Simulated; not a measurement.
# Ac2Te (antiCdI2): a single-point run

The task is a single-point run on Ac2Te (antiCdI2). The structure is shown as the input types it.

Computed with an electronic-structure code (DFT PBEsol, scalar-relativistic, plane waves, PAW, unless a step's input says otherwise).

## (1) Starting point

It takes space group P-3m1 (No. 164, trigonal). The conventional cell has a = 4.287 Å, b = 4.287 Å, c = 7.698 Å, α = 90.00°, β = 90.00°, γ = 120.00°. Ac (site symmetry 3m) is surrounded by 3 Te at 3.32 Å. Te (site symmetry -3m) is surrounded by 6 Ac at 3.32 Å.

As a file:

```cif
data_structure
_symmetry_space_group_name_H-M 'P-3m1'
_symmetry_Int_Tables_number 164
_cell_length_a 4.2867
_cell_length_b 4.2867
_cell_length_c 7.6975
_cell_angle_alpha 90.000
_cell_angle_beta 90.000
_cell_angle_gamma 120.000
_cell_volume 122.50
loop_
_atom_site_label
_atom_site_type_symbol
_atom_site_symmetry_multiplicity
_atom_site_Wyckoff_symbol
_atom_site_fract_x
_atom_site_fract_y
_atom_site_fract_z
_atom_site_occupancy
Ac1 Ac 2 d 0.33333 0.66667 0.28724 1
Te1 Te 1 a 0.00000 0.00000 0.00000 1
```

## (2) Running it

input.yaml

```yaml
crystal:
  lattice:
    - [4.286698543694, 2.88673131438e-11, 0.0]
    - [-2.143349271872, 3.712389837191, 0.0]
    - [0.0, 0.0, 7.69750632]
  atoms:
    - { symbol: Ac, position: [0.3333333333333, 0.6666666666667, 0.287242779] }
    - { symbol: Ac, position: [0.6666666666667, 0.3333333333333, 0.712757221] }
    - { symbol: Te, position: [0.0, 0.0, 0.0] }
basis:
  ecutwfc: "80 eV"
  ecutrho_ratio: 5
kpoints:
  mp_grid: { grid: [8, 8, 4] }
hamiltonian:
  xc: pbesol
scf:
  occupations: { method: gaussian, width: 0.05 }
  max_iter: 100
output:
  forces: true
  stress: true
```

On the command line:

```console
$ dft run input.yaml --threads 4 --pin off --max-ram 4096MiB --backend cpu --events-out ev --progress --plain --runs-dir out
```

What happens when this is run?

This run ends as converged, with warnings (cutoff below recommended). It gives a pressure of -60 GPa, which is large and calls for a look at the input.

Look at the input: basis.ecutwfc is 80 eV. The cutoff lies far under what these potentials need. The potentials' recommended cutoff is 590 eV.

To check: set basis.ecutwfc to 600.

Timing: the run behind this (3 atoms in its input) took 0.65 s of wall time on 4 threads of Arm Neoverse V1. The host was shared, and the program was a development build.
